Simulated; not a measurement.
# C2H7FO2Si: molecular dynamics, part 2 of 2

Aim: follow the molecule's vibrations and see whether its bonds hold. The start is relaxed first. Runs: 40 steps of 4 fs under a Nosé-Hoover thermostat at 500 K; 40 steps of 4 fs at constant energy, with velocities drawn for 700 K. SMILES of the start: OCC(F)O[SiH3].

RKS B3LYP-D4/STO-3G. The steps go on from the part before.

### 7 The trajectory

The trajectory, every 3 steps (energies from step 0):

| time (fs) | T (K) | potential energy change (meV/atom) | total energy change (meV/atom) |
| --- | --- | --- | --- |
| 0.0 | 700 | 0.0 | 0.00 |
| 12.0 | 579 | 15.0 | 1.75 |
| 24.0 | 611 | 11.4 | 1.71 |
| 36.0 | 531 | 20.6 | 2.13 |
| 48.0 | 661 | 5.6 | 1.35 |
| 60.0 | 639 | 8.2 | 1.51 |
| 72.0 | 700 | 0.3 | 0.23 |
| 84.0 | 625 | 8.5 | 0.34 |
| 96.0 | 758 | -5.0 | 1.32 |
| 108.0 | 1305 | -59.8 | 6.29 |
| 120.0 | 16027 | -3.8 | 1672.58 |
| 132.0 | 16223 | -31.5 | 1666.30 |
| 144.0 | 18328 | 68.7 | 1996.75 |
| 156.0 | 18424 | 45.6 | 1984.11 |
| 160.0 | 18483 | 37.3 | 1982.27 |

time (fs), T (K) and a bar:
```
      0.0        700 
      8.0        644 
     12.0        579 
     20.0        600 
     28.0        658 
     36.0        531 
     40.0        571 
     48.0        661 
     56.0        628 
     64.0        693 
     68.0        686 
     76.0        663 
     84.0        625 
     92.0        692 
     96.0        758 
    104.0        999 #
    112.0       2240 ##
    120.0      16027 ######################
    124.0      15566 #####################
    132.0      16223 ######################
    140.0      21886 ##############################
    148.0      18226 #########################
    152.0      18325 #########################
    160.0      18483 #########################
```

Bonds that form or break, judged by distance (formed within 1.15 times the sum of covalent radii and held on average over 12 fs, broken when stretched by half; pairs already stretched at the start don't count as bonds):

| time (fs) | bond | event |
| --- | --- | --- |
| 140.0 | C2–F4 | forms |

### 8 Frames from the trajectory

Positions (Å) and forces (eV/Å):

```xyz
13
time_fs=20.0 T=600 dE=0.1517
O    -3.783    3.940    1.366    0.003   -0.003   -0.001
C     0.244    0.682   -0.968   -0.027    0.842   -0.619
C     0.169    0.397    0.380   -0.481   -0.629    0.191
F     0.685   -0.851   -1.530    0.437   -0.231   -0.341
O     0.288   -0.897    0.822    1.345   -1.239   -0.477
Si    1.003   -2.073   -0.371   -1.274    1.266    1.235
H   -16.710   14.927  -15.823    0.002   -0.001    0.001
H    -2.979   -3.218    6.672    0.004   -0.013   -0.001
H     4.686    5.005    8.232    0.008   -0.016   -0.013
H     3.965    6.352   -5.017   -0.006   -0.009    0.007
H    -1.226   -3.523   -7.802    0.001    0.003    0.006
H    -0.477  -13.005    6.430   -0.003    0.013    0.000
H     7.754   -0.824    3.620   -0.009    0.015    0.011
13
time_fs=40.0 T=571 dE=0.2004
O    -3.703    3.911    1.383    0.003   -0.003   -0.002
C     0.258    0.685   -0.966   -0.826   -0.180    1.175
C     0.045    0.296    0.408    0.384    0.458   -1.080
F     0.621   -0.727   -1.583    0.664   -0.373    0.678
O     0.365   -1.038    0.797   -0.984    2.168    1.841
Si    0.944   -2.007   -0.328    0.755   -2.079   -2.630
H   -16.409   14.339  -15.973    0.002   -0.001    0.001
H    -2.549   -3.812    6.526    0.004   -0.016   -0.002
H     4.275    4.908    8.489    0.008   -0.010   -0.011
H     4.681    6.525   -5.335   -0.002    0.000    0.000
H    -1.131   -3.265   -6.974    0.004    0.009    0.020
H    -0.908  -12.747    6.275   -0.003    0.017    0.000
H     8.732   -0.549    2.861   -0.009    0.010    0.010
13
time_fs=60.0 T=639 dE=0.1070
O    -3.623    3.882    1.400    0.003   -0.003   -0.002
C     0.077    0.790   -0.902   -0.162   -1.213    1.849
C    -0.022    0.226    0.401    0.041    1.782   -1.200
F     0.687   -0.720   -1.523    0.015   -0.003   -0.258
O     0.370   -0.960    0.920    0.339   -1.298   -1.773
Si    0.896   -2.045   -0.460   -0.242    0.724    1.356
H   -16.100   13.748  -16.118    0.002   -0.001    0.001
H    -2.106   -4.470    6.373    0.003   -0.021   -0.002
H     3.895    4.771    8.703    0.008   -0.007   -0.009
H     5.388    6.697   -5.653   -0.002   -0.001    0.000
H    -1.018   -2.974   -6.067    0.007    0.011    0.030
H    -1.350  -12.423    6.120   -0.002    0.022    0.000
H     9.676   -0.235    2.141   -0.009    0.006    0.008
13
time_fs=80.0 T=615 dE=0.1423
O    -3.542    3.852    1.416    0.003   -0.003   -0.002
C    -0.148    0.835   -0.757    0.815   -0.907    1.270
C    -0.041    0.264    0.512   -0.643    1.565   -2.137
F     0.771   -0.727   -1.530   -0.701    0.328   -0.242
O     0.382   -0.985    0.746   -0.286   -0.375    2.403
Si    0.830   -2.035   -0.465    0.798   -0.626   -1.343
H   -15.783   13.155  -16.260    0.002   -0.001    0.001
H    -1.653   -5.209    6.213    0.000   -0.030   -0.002
H     3.545    4.607    8.883    0.007   -0.005   -0.008
H     6.087    6.869   -5.973   -0.002    0.000   -0.001
H    -0.877   -2.635   -5.045    0.014    0.019    0.051
H    -1.798  -12.015    5.968    0.001    0.030    0.001
H    10.586    0.105    1.454   -0.007    0.004    0.007
13
time_fs=100.0 T=846 dE=-0.1860
O    -3.461    3.821    1.432    0.004   -0.004   -0.002
C    -0.210    0.881   -0.688    0.643   -0.991    1.748
C    -0.104    0.251    0.546   -0.188    0.360   -2.236
F     0.744   -0.720   -1.583   -0.625    0.340    0.349
O     0.313   -1.001    0.873    0.213   -0.335   -0.706
Si    0.830   -2.022   -0.553   -0.215    0.617    0.514
H   -15.460   12.559  -16.398    0.001    0.000    0.001
H    -1.203   -6.067    6.046   -0.009   -0.050   -0.003
H     3.221    4.426    9.034   -0.001    0.000   -0.002
H     6.780    7.039   -6.295    0.005   -0.007    0.008
H    -0.658   -2.223   -3.783    0.168    0.014    0.333
H    -2.243  -11.487    5.819    0.010    0.050    0.002
H    11.469    0.462    0.792   -0.006    0.007   -0.008
13
time_fs=120.0 T=16027 dE=-0.0491
O    -3.378    3.790    1.448    0.006   -0.005   -0.004
C    -0.137    0.938   -0.620    0.031   -0.872   -0.123
C    -0.153    0.078    0.423   -0.769    2.866   -0.283
F     0.599   -0.542   -1.616    0.180   -1.523    2.109
O     0.255   -1.070    0.924    0.999   -2.217   -0.985
Si    0.871   -1.982   -0.520   -0.707    1.603   -1.002
H   -15.132   11.962  -16.532    0.001    0.000    0.001
H    -0.805   -7.142    5.868   -0.101   -0.199   -0.011
H     2.901    4.242    9.175   -0.001    0.000   -0.002
H     7.486    7.188   -6.593    0.006   -0.008    0.008
H    -1.340   -3.106   -3.211    0.261    0.148    0.288
H    -2.636  -10.740    5.679    0.102    0.200    0.010
H    12.328    0.845    0.113   -0.006    0.008   -0.008
13
time_fs=140.0 T=21886 dE=-2.4744
O    -3.294    3.757    1.462    0.006   -0.006   -0.004
C    -0.020    0.851   -0.745   -1.906    1.011    3.313
C    -0.263    0.143    0.502   -0.535    1.292    0.319
F     0.496   -0.220   -1.446    2.820   -3.953   -1.760
O     0.182   -1.199    0.859   -0.234    1.385   -0.059
Si    1.147   -1.898   -0.243   -0.148    0.277   -1.800
H   -14.800   11.362  -16.661    0.001   -0.003    0.001
H    -2.302   -9.832    5.569    2.876    3.581    0.221
H     2.577    4.053    9.302   -0.003   -0.005   -0.011
H     8.215    7.307   -6.860    0.006   -0.009    0.009
H    -8.919   -8.125  -11.491   -0.001    0.003    0.000
H    -1.134   -8.378    5.659   -2.876   -3.581   -0.221
H    13.164    1.258   -0.597   -0.008    0.008   -0.008
13
time_fs=160.0 T=18483 dE=0.4852
O    -3.208    3.722    1.476    0.007   -0.008   -0.003
C    -0.222    0.866   -0.488   -0.071   -0.835    0.945
C    -0.438    0.259    0.786    0.891   -0.554   -2.638
F     0.786   -0.432   -1.289    0.395    0.494    0.418
O     0.103   -1.033    0.802    0.171   -0.114    1.906
Si    1.324   -1.684   -0.211   -1.388    1.021   -0.616
H   -14.466   10.752  -16.788    0.000   -0.002    0.000
H    -6.017  -12.006    5.215    0.011    0.007    0.001
H     2.240    3.845    9.388   -0.003   -0.005   -0.012
H     8.968    7.393   -7.093    0.008   -0.009    0.009
H   -16.498  -13.130  -19.767    0.000    0.002    0.000
H     2.588   -6.529    5.692   -0.011   -0.006   -0.002
H    13.970    1.700   -1.339   -0.008    0.009   -0.009
```

On run 2: This run starts from the wreck of the unstable one, so it says nothing of the intended system. The temperature runs away to 21886 K: the integration has become unstable, and nothing after that is physical.

### 9 Results

What follows sums up all 2 parts.

```
                                     quantity                                      value
                      relaxation of the start                   15 moves, 1.361 eV lower
                                run 1: length                           40 steps of 4 fs
      run 1: temperature, first and last step                               500 and 48 K
              run 1: temperature, second half            mean 2979 K, from 48 to 16096 K
         run 1: potential energy, second half  +3956 meV/atom from this run's first step
run 1: largest change of the conserved energy                         110897.54 meV/atom
                run 1: bonds formed or broken                                         14
                                run 2: length                           40 steps of 4 fs
      run 2: temperature, first and last step                            700 and 18483 K
              run 2: temperature, second half           mean 9960 K, from 615 to 21886 K
         run 2: potential energy, second half    -26 meV/atom from this run's first step
    run 2: largest change of the total energy                           2126.87 meV/atom
                run 2: bonds formed or broken                                          1
```

In words: Mean temperatures of the second halves: none that means anything (unstable run), none that means anything (unstable run). Bonds changed in run 1 (an artefact of the unstable or too long step), run 2 (an artefact of the unstable or too long step). A run of 160 fs with 13 atoms shows the motion but fixes no equilibrium value. The nuclei move classically, without zero-point motion, which matters most for hydrogen. The basis is very small, so the numbers are rough.

Wall-clock times with 13 atoms in the input: B3LYP-D4/STO-3G relaxation, 43 s; B3LYP-D4/STO-3G dynamics (2 runs), 7 to 9.9 min each. They ran on one thread of Intel Xeon Platinum 8488C (Sapphire Rapids). Launch command: `dft run input.yaml --threads 1 --pin off --max-ram 2048MiB --backend cpu --events-out ev --progress --plain --runs-dir out`. Each time covers all that its run computed. The hosts were shared, so the times are rough. The program was a development build.
